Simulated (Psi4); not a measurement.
**C2H6Te (SMILES C[Te]C) at B2PLYP/def2-SVP (core potential, density fitting for correlation)**

Aim: the vertical singlet–triplet gap of C2H6Te at B2PLYP/def2-SVP (core potential, density fitting for correlation), from 2 runs. 

The calculation is run with Psi4 1.11.

2 further runs of the same task are left out: 2 set aside as unsound or not needed.

## 1. The structure to begin with

The species is C2H6Te (9 atoms), meant as a singlet with charge 0. SMILES: `C[Te]C`. The shape is that of a PBE0-D4/def2-TZVP optimisation.

Bond lengths: C1–Te2 2.136 Å, Te2–C3 2.136 Å, C1–H4 1.088 Å, C1–H5 1.089 Å, C1–H6 1.088 Å, C3–H7 1.088 Å, C3–H8 1.089 Å, C3–H9 1.088 Å. Some angles: C1–Te2–C3 94.5°, Te2–C1–H4 109.8°, Te2–C1–H5 107.3°, Te2–C1–H6 109.8°, Te2–C3–H7 109.8°, Te2–C3–H8 107.3°, Te2–C3–H9 109.8°, H4–C1–H5 109.5°, H4–C1–H6 110.7°, H5–C1–H6 109.5°.

## 2. A single-point energy at B2PLYP/def2-SVP (core potential, density fitting for correlation)

run_ase.py reads:

```python
import numpy as np
from ase.calculators.psi4 import Psi4
from ase import Atoms

mol = Atoms(['C', 'Te', 'C', 'H', 'H', 'H', 'H', 'H', 'H'], positions=[
    [-0.777200, 1.019100, -0.891200],
    [1.243600, 0.371500, -0.646000],
    [0.782100, -1.033900, 0.895200],
    [-1.399600, 0.180000, -1.196200],
    [-0.781500, 1.778500, -1.672300],
    [-1.141900, 1.451600, 0.038500],
    [0.094100, -1.786500, 0.514800],
    [1.716500, -1.510400, 1.189400],
    [0.352600, -0.516200, 1.750700],
])
calc = Psi4(atoms=mol, method='b2plyp', basis='def2-SVP', memory='1600MB', num_threads=1, charge=0, multiplicity=1, label='c2h6te')
calc.psi4.set_options({'puream': True, 'e_convergence': 1e-09, 'd_convergence': 1e-08, 'scf_type': 'pk', 'dft_radial_points': 99, 'dft_spherical_points': 590, 'num_frozen_docc': 6})
mol.calc = calc

print(f'energy: {mol.get_potential_energy():.6f} eV')
```

On the command line:

```sh
$ python run_ase.py
```

c2h6te.dat:

```text
[...]
    !!!  WARNING: ECP capability is in beta. Please check occupations closely.  !!!
[...]
  Running in c1 symmetry.
[...]
  Nuclear repulsion =  131.672913973321243
[...]
  Multiplicity = 1
[...]
  Nalpha       = 21
  Nbeta        = 21
[...]
    Number of basis functions: 84
[...]
   @RKS iter   1:  -346.98324118655353   -2.50335e+00   7.93028e-03 DIIS/ADIIS
[...]
   @RKS iter  11:  -347.24191681116866   -5.38876e-11   8.62315e-09 DIIS
[...]
    Orbital Energies [Eh]
    ---------------------
    Doubly Occupied:
       1A    -10.639990     2A    -10.639956     3A     -6.599007
       4A     -4.668248     5A     -4.663815     6A     -4.652626
       7A     -1.726834     8A     -1.725226     9A     -1.714448
      10A     -1.710415    11A     -1.708560    12A     -0.831254
      13A     -0.788202    14A     -0.635075    15A     -0.493104
      16A     -0.492802    17A     -0.478017    18A     -0.476263
      19A     -0.374459    20A     -0.332450    21A     -0.233915
[...]
  @RKS Final Energy:  -347.24191681116866
   => Energetics <=
    Nuclear Repulsion Energy =            131.6729139733212435
    One-Electron Energy =                -835.1266084839027144
    Two-Electron Energy =                 372.4621856498418992
    DFT Exchange-Correlation Energy =     -16.2504079504290679
    Empirical Dispersion Energy =           0.0000000000000000
    VV10 Nonlocal Energy =                  0.0000000000000000
    Total Energy =                       -347.2419168111686645
[...]
 Multipole Moments:
 ------------------------------------------------------------------------------------
     Multipole            Electronic (a.u.)      Nuclear  (a.u.)        Total (a.u.)
 ------------------------------------------------------------------------------------
 L = 1.  Multiply by 2.5417464519 to convert [e a0] to [Debye]
 Dipole X            :         24.9343089          -25.3453312           -0.4110224
 Dipole Y            :          7.6120543           -7.7375233           -0.1254690
 Dipole Z            :        -13.0176847           13.2322872            0.2146025
 Magnitude           :                                                    0.4803500
[...]
```

The script printed:

```text
energy: -9452.697687 eV
```

It took 14 s on 1 thread of Intel Xeon 6975P-C (Granite Rapids), shared host; peak memory 0.85 GiB.

## 3. The triplet

job.json reads:

```json
{
 "schema_name": "qcschema_input",
 "schema_version": 1,
 "molecule": {
  "schema_name": "qcschema_molecule",
  "schema_version": 2,
  "symbols": ["C", "Te", "C", "H", "H", "H", "H", "H", "H"],
  "geometry": [-1.46869514, 1.92581989, -1.68412392, 2.35006341, 0.70203326, -1.22076308, 1.4779548, -1.95378784, 1.69168283, -2.64486068, 0.3401507, -2.26049039, -1.47682097, 3.36087791, -3.160189, -2.15787826, 2.74312644, 0.07275446, 0.17782323, -3.37599572, 0.97283101, 3.24371489, -2.85424234, 2.24764025, 0.66631743, -0.97547663, 3.30834353],
  "molecular_charge": 0,
  "molecular_multiplicity": 3,
  "fix_symmetry": "c1"
 },
 "driver": "energy",
 "model": {
  "method": "b2plyp",
  "basis": "def2-SVP"
 },
 "keywords": {
  "reference": "uks",
  "puream": true,
  "e_convergence": 1e-09,
  "d_convergence": 1e-08,
  "scf_type": "pk",
  "dft_radial_points": 99,
  "dft_spherical_points": 590,
  "num_frozen_docc": 6,
  "maxiter": 100
 }
}
```

On the command line:

```sh
$ psi4 --qcschema job.json -n 1 --memory 1600MB
```

stdout:

```text
[...]
    !!!  WARNING: ECP capability is in beta. Please check occupations closely.  !!!
[...]
  Running in c1 symmetry.
[...]
  Nuclear repulsion =  131.672914002248490
[...]
  Multiplicity = 3
[...]
  Nalpha       = 22
  Nbeta        = 20
[...]
    Number of basis functions: 84
[...]
   @UKS iter   1:  -346.81805424407361   -2.32940e+00   8.48782e-03 DIIS/ADIIS
[...]
   @UKS iter  17:  -347.11161199911180   -4.49063e-12   4.04347e-09 DIIS
[...]
   @S^2 Observed:                2.008466723E+00
[...]
    Orbital Energies [Eh]
    ---------------------
    Alpha Occupied:
       1A    -10.619812     2A    -10.619765     3A     -6.639182
       4A     -4.708998     5A     -4.697975     6A     -4.697946
       7A     -1.762655     8A     -1.759568     9A     -1.758772
      10A     -1.754239    11A     -1.750437    12A     -0.845397
      13A     -0.788604    14A     -0.669811    15A     -0.496778
      16A     -0.486924    17A     -0.475437    18A     -0.474862
      19A     -0.394266    20A     -0.363925    21A     -0.304387
      22A     -0.107188
    Alpha Virtual:
      23A      0.057997    24A      0.111795    25A      0.159017
[...]
  @UKS Final Energy:  -347.11161199911180
   => Energetics <=
    Nuclear Repulsion Energy =            131.6729140022484899
    One-Electron Energy =                -834.3712431290425684
    Two-Electron Energy =                 371.8420033966124265
    DFT Exchange-Correlation Energy =     -16.2552862689301456
    Empirical Dispersion Energy =           0.0000000000000000
    VV10 Nonlocal Energy =                  0.0000000000000000
    Total Energy =                       -347.1116119991118012
[...]
 Multipole Moments:
 ------------------------------------------------------------------------------------
     Multipole            Electronic (a.u.)      Nuclear  (a.u.)        Total (a.u.)
 ------------------------------------------------------------------------------------
 L = 1.  Multiply by 2.5417464519 to convert [e a0] to [Debye]
 Dipole X            :         24.9827614          -25.3453312           -0.3625698
 Dipole Y            :          7.6269943           -7.7375234           -0.1105291
 Dipole Z            :        -13.0430601           13.2322873            0.1892272
 Magnitude           :                                                    0.4236514
[...]
```

The result, in JSON:

```text
{
 "driver": "energy",
 "model": {
  "method": "b2plyp",
  "basis": "def2-SVP"
 },
 "success": true,
 "return_result": -347.2470439379254,
 "properties": {
  "calcinfo_nbasis": 84,
  "calcinfo_nmo": 84,
  "calcinfo_nalpha": 22,
  "calcinfo_nbeta": 20,
  "calcinfo_natom": 9,
  "nuclear_repulsion_energy": 131.6729140022485,
  "return_energy": -347.2470439379254,
  "scf_one_electron_energy": -834.3712431290426,
  "scf_two_electron_energy": 371.8420033966124,
  "scf_xc_energy": -16.255286268930146,
  "scf_dipole_moment": [-0.3625697967091277, -0.11052909934195743, 0.18922722924794044],
  "scf_total_energy": -347.1116119991118,
  "scf_iterations": 17
 }
}
```

Run time: 25 s. Hardware: 1 thread of Intel Xeon 6975P-C (Granite Rapids), shared host; peak memory 0.83 GiB.

## 4. Summary of results

Level: B2PLYP/def2-SVP (core potential, density fitting for correlation), 6 core orbitals frozen.

| quantity | value |
| --- | --- |
| singlet: total energy | -347.38024 Eh |
| singlet: HOMO energy (SCF part's orbitals) | -6.37 eV |
| singlet: LUMO energy (SCF part's orbitals) | 1.13 eV |
| singlet: HOMO–LUMO gap (SCF part's orbitals) | 7.49 eV |
| triplet: total energy | -347.24704 Eh |
| triplet: HOMO energy (SCF part's orbitals) (highest over α and β) | -2.92 eV |
| triplet: LUMO energy (SCF part's orbitals) (lowest over α and β) | -2.49 eV |
| triplet: ⟨S²⟩ | 2.008 |
| vertical energy of the triplet above the singlet | 3.624 eV |

In words: At this shape the triplet lies 3.62 eV (350 kJ/mol) above the singlet.
